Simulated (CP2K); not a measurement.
# r2SCAN/cc-pVDZ run of C2H6Se (dimethyl selenide)

What is the energy change on altering one bond length of C2H6Se (dimethyl selenide) at r2SCAN/cc-pVDZ? 

Program for the calculation: CP2K 2026.2.

**1. The system as given**

The species is C2H6Se (9 atoms), meant as a singlet with charge 0. SMILES: `C[Se]C`. Geometry: relaxed at PBE0-D4/def2-TZVP.

Bond lengths: C1–Se2 1.940 Å, Se2–C3 1.940 Å, C1–H4 1.090 Å, C1–H5 1.089 Å, C1–H6 1.090 Å, C3–H7 1.090 Å, C3–H8 1.090 Å, C3–H9 1.089 Å. Some angles: C1–Se2–C3 96.9°, Se2–C1–H4 110.4°, Se2–C1–H5 107.0°, Se2–C1–H6 110.4°, Se2–C3–H7 110.4°, Se2–C3–H8 110.4°, Se2–C3–H9 107.0°, H4–C1–H5 109.3°, H4–C1–H6 110.4°, H5–C1–H6 109.3°.

**2. The energy at r2SCAN/cc-pVDZ**

File run.inp:

```
&GLOBAL
    PROJECT run
    RUN_TYPE ENERGY
    PRINT_LEVEL MEDIUM
&END GLOBAL

&FORCE_EVAL
    METHOD Quickstep
    &DFT
        BASIS_SET_FILE_NAME ./cc_pvdz.basis
        POTENTIAL_FILE_NAME POTENTIAL
        CHARGE 0
        MULTIPLICITY 1
        ! Quickstep
        &QS
            METHOD GAPW
            EPS_DEFAULT 1.0E-10
        &END QS
        &MGRID
            CUTOFF 280
            REL_CUTOFF 50
            NGRIDS 4
        &END MGRID
        ! cluster boundary conditions
        &POISSON
            PERIODIC NONE
            POISSON_SOLVER MULTIPOLE
        &END POISSON
        ! SCF settings
        &SCF
            SCF_GUESS ATOMIC
            EPS_SCF 1.0E-07
            MAX_SCF 150
            ADDED_MOS 3
            &DIAGONALIZATION
                ALGORITHM STANDARD
            &END DIAGONALIZATION
            &MIXING
                METHOD PULAY_MIXING
                ALPHA 0.2
                NBUFFER 8
            &END MIXING
        &END SCF
        &XC
            &XC_FUNCTIONAL
                &MGGA_X_R2SCAN
                &END MGGA_X_R2SCAN
                &MGGA_C_R2SCAN
                &END MGGA_C_R2SCAN
            &END XC_FUNCTIONAL
        &END XC
        ! extra output
        &PRINT
            &MOMENTS
                PERIODIC F
                REFERENCE COM
                MAX_MOMENT 1
            &END MOMENTS
            &MO ON
                ENERGIES T
                OCCUPATION_NUMBERS T
                NDIGITS 6
                &EACH
                    QS_SCF 0
                &END EACH
                ADD_LAST NUMERIC
            &END MO
            &LOWDIN ON
            &END LOWDIN
            &HIRSHFELD OFF
            &END HIRSHFELD
        &END PRINT
    &END DFT
    ! structure
    &SUBSYS
        ! vacuum box
        &CELL
            ABC [angstrom] 9.9 10 10.7
            PERIODIC NONE
        &END CELL
        &COORD
            C     -0.594400     0.668400    -1.138000
            Se     1.137100     0.569700    -0.268200
            C      0.625700    -0.672800     1.131400
            H     -0.892600    -0.313800    -1.503200
            H     -0.489400     1.349300    -1.982000
            H     -1.343000     1.060700    -0.450400
            H     -0.158200    -0.242200     1.753800
            H      0.291600    -1.615500     0.699100
            H      1.511500    -0.850200     1.740300
        &END COORD
        &TOPOLOGY
            &CENTER_COORDINATES
            &END CENTER_COORDINATES
        &END TOPOLOGY
        &KIND C
            BASIS_SET cc-pVDZ
            POTENTIAL ALL
            LEBEDEV_GRID 194
            RADIAL_GRID 100
        &END KIND
        &KIND Se
            BASIS_SET cc-pVDZ
            POTENTIAL ALL
            LEBEDEV_GRID 194
            RADIAL_GRID 100
        &END KIND
        &KIND H
            BASIS_SET cc-pVDZ
            POTENTIAL ALL
            LEBEDEV_GRID 194
            RADIAL_GRID 100
        &END KIND
    &END SUBSYS
&END FORCE_EVAL
```

Command:

```sh
$ OMP_NUM_THREADS=1 cp2k.psmp -i run.inp -o run.out
```

What it wrote:

```text
CP2K| version string:                                       CP2K version 2026.2
[...]
 GLOBAL| Method name                                                        CP2K
[...]
 GLOBAL| Run type                                                         ENERGY
[...]
 DFT| Spin restricted Kohn-Sham (RKS) calculation                            RKS
 DFT| Multiplicity                                                             1
[...]
 DFT| Charge                                                                   0
[...]
 FUNCTIONAL| MGGA_X_R2SCAN:
[...]
 FUNCTIONAL| MGGA_C_R2SCAN:
[...]
 QS| Method:                                                                GAPW
[...]
 QS| Density cutoff [a.u.]:                                                140.0
[...]
 QS| Relative density cutoff [a.u.]:                                        25.0
[...]
                             - Atoms:                                          9
[...]
                             - Spherical basis functions:                     85
[...]
 Number of electrons:                                                         52
[...]
     1 NoMix/Diag. 0.20E+00    1.7     0.88577503     -2481.5386580429 -2.48E+03
[...]
    20 Pulay/Diag. 0.20E+00    1.8     0.00000007     -2481.2773292533 -2.16E-07
  *** SCF run converged in    20 steps ***
[...]
  Overlap energy of the core charge distribution:               0.00000565958588
  Self energy of the core charge distribution:               -706.10319834544259
  Core Hamiltonian energy:                                  -1953.57113197191484
  Hartree energy:                                             157.31710738122612
  Exchange-correlation energy:                                -19.13946332178692
[...]
                     Mulliken Population Analysis
 #  Atom  Element  Kind  Atomic population                           Net charge
       1     C        1          6.197500                             -0.197500
       2     Se       2         34.037972                             -0.037972
       3     C        1          6.197530                             -0.197530
       4     H        3          0.928577                              0.071423
       5     H        3          0.926615                              0.073385
       6     H        3          0.928302                              0.071698
       7     H        3          0.929149                              0.070851
       8     H        3          0.927989                              0.072011
       9     H        3          0.926365                              0.073635
 # Total charge                             52.000000                 -0.000000
[...]
  Dipole moment [Debye]
    X= -0.1336622E+01 Y= -0.6862327E+00 Z=  0.3134561E+00  Total=      1.5348383
 ENERGY| Total FORCE_EVAL ( QS ) energy [hartree]          -2481.277329253316111
[...]
```

Run time: 37 s. Hardware: 1 thread of Arm Neoverse V1, shared host; peak memory 0.96 GiB.

**3. The distorted shape, same level**

File job.inp:

```
&GLOBAL
    PROJECT job
    RUN_TYPE ENERGY
    PRINT_LEVEL MEDIUM
&END

&FORCE_EVAL
    METHOD QUICKSTEP
    &DFT
        BASIS_SET_FILE_NAME ./cc_pvdz.basis
        POTENTIAL_FILE_NAME POTENTIAL
        &QS
            METHOD GAPW
            EPS_DEFAULT 1.0E-10
        &END
        &MGRID
            CUTOFF 280
            REL_CUTOFF 50
            NGRIDS 4
        &END
        &POISSON
            PERIODIC NONE
            POISSON_SOLVER MULTIPOLE
        &END
        &SCF
            SCF_GUESS ATOMIC
            EPS_SCF 1.0E-07
            MAX_SCF 150
            ADDED_MOS 3
            &DIAGONALIZATION
                ALGORITHM STANDARD
            &END
            &MIXING
                METHOD DIRECT_P_MIXING
                ALPHA 0.4
            &END
        &END
        &XC
            &XC_FUNCTIONAL
                &MGGA_X_R2SCAN
                &END
                &MGGA_C_R2SCAN
                &END
            &END
        &END
        &PRINT
            &MOMENTS
                PERIODIC F
                REFERENCE COM
                MAX_MOMENT 1
            &END
            &MO ON
                ENERGIES T
                OCCUPATION_NUMBERS T
                NDIGITS 6
                &EACH
                    QS_SCF 0
                &END
                ADD_LAST NUMERIC
            &END
            &LOWDIN ON
            &END
            &HIRSHFELD OFF
            &END
        &END
    &END
    &SUBSYS
        &CELL
            ABC 9.9 10.3 11.2
            PERIODIC NONE
        &END
        &COORD
            C      4.271350     5.781286     4.787087
            Se     6.002850     5.682586     5.656887
            C      5.491450     4.440086     7.056487
            H      3.973150     4.799086     4.421887
            H      4.428847     6.802615     3.521113
            H      3.522750     6.173586     5.474687
            H      4.707550     4.870686     7.678887
            H      5.157350     3.497386     6.624187
            H      6.377250     4.262686     7.665387
        &END
        &KIND C
            BASIS_SET cc-pVDZ
            POTENTIAL ALL
            LEBEDEV_GRID 194
            RADIAL_GRID 100
        &END
        &KIND Se
            BASIS_SET cc-pVDZ
            POTENTIAL ALL
            LEBEDEV_GRID 194
            RADIAL_GRID 100
        &END
        &KIND H
            BASIS_SET cc-pVDZ
            POTENTIAL ALL
            LEBEDEV_GRID 194
            RADIAL_GRID 100
        &END
    &END
&END
```

Command:

```sh
$ OMP_NUM_THREADS=1 cp2k.psmp -i job.inp > job.out 2>&1
```

What it wrote, cut to the lines that bear on the results:

```text
CP2K| version string:                                       CP2K version 2026.2
[...]
 GLOBAL| Method name                                                        CP2K
[...]
 GLOBAL| Run type                                                         ENERGY
[...]
 DFT| Spin restricted Kohn-Sham (RKS) calculation                            RKS
 DFT| Multiplicity                                                             1
[...]
 DFT| Charge                                                                   0
[...]
 FUNCTIONAL| MGGA_X_R2SCAN:
[...]
 FUNCTIONAL| MGGA_C_R2SCAN:
[...]
 QS| Method:                                                                GAPW
[...]
 QS| Density cutoff [a.u.]:                                                140.0
[...]
 QS| Relative density cutoff [a.u.]:                                        25.0
[...]
                             - Atoms:                                          9
[...]
                             - Spherical basis functions:                     85
[...]
 Number of electrons:                                                         52
[...]
     1 P_Mix/Diag. 0.40E+00    1.8     0.86023313     -2481.3874851828 -2.48E+03
[...]
    16 DIIS/Diag.  0.68E-07    1.9     0.00000003     -2481.2037161810 -3.18E-12
  *** SCF run converged in    16 steps ***
[...]
  Overlap energy of the core charge distribution:               0.00000477028093
  Self energy of the core charge distribution:               -706.10319834544259
  Core Hamiltonian energy:                                  -1953.87340138680906
  Hartree energy:                                             157.58341639909713
  Exchange-correlation energy:                                -19.00834208375185
[...]
                     Mulliken Population Analysis
 #  Atom  Element  Kind  Atomic population                           Net charge
       1     C        1          6.262430                             -0.262430
       2     Se       2         33.997246                              0.002754
       3     C        1          6.203828                             -0.203828
       4     H        3          0.909609                              0.090391
       5     H        3          0.940602                              0.059398
[...]
  Dipole moment [Debye]
    X= -0.1226566E+01 Y= -0.9483961E+00 Z=  0.7042849E+00  Total=      1.7029197
 ENERGY| Total FORCE_EVAL ( QS ) energy [hartree]          -2481.203716181033087
[...]
```

Wall time 31 s (1 thread of Arm Neoverse V1, shared host); peak memory 0.69 GiB.

**4. Outcome**

At r2SCAN/cc-pVDZ:

```
                                                         quantity           value
                                        first shape: total energy  -2481.27733 Eh
                                       first shape: dipole moment          1.53 D
                                         first shape: HOMO energy        -4.94 eV
                                         first shape: LUMO energy         0.16 eV
                                       first shape: HOMO–LUMO gap         5.10 eV
                                    distorted shape: total energy  -2481.20372 Eh
                                   distorted shape: dipole moment          1.70 D
                                     distorted shape: HOMO energy        -5.02 eV
                                     distorted shape: LUMO energy        -1.21 eV
                                   distorted shape: HOMO–LUMO gap         3.82 eV
energy change with the C1–H5 bond stretched from 1.089 to 1.634 Å        2.003 eV
```

What this shows: One bond (distorted shape) is far stretched, which a spin-restricted single reference describes badly; a broken-symmetry solution may lie lower. With the C1–H5 bond stretched from 1.089 to 1.634 Å the energy rises by 2.00 eV (193 kJ/mol). The first shape isn't relaxed at this level, so the change isn't measured from a minimum. 
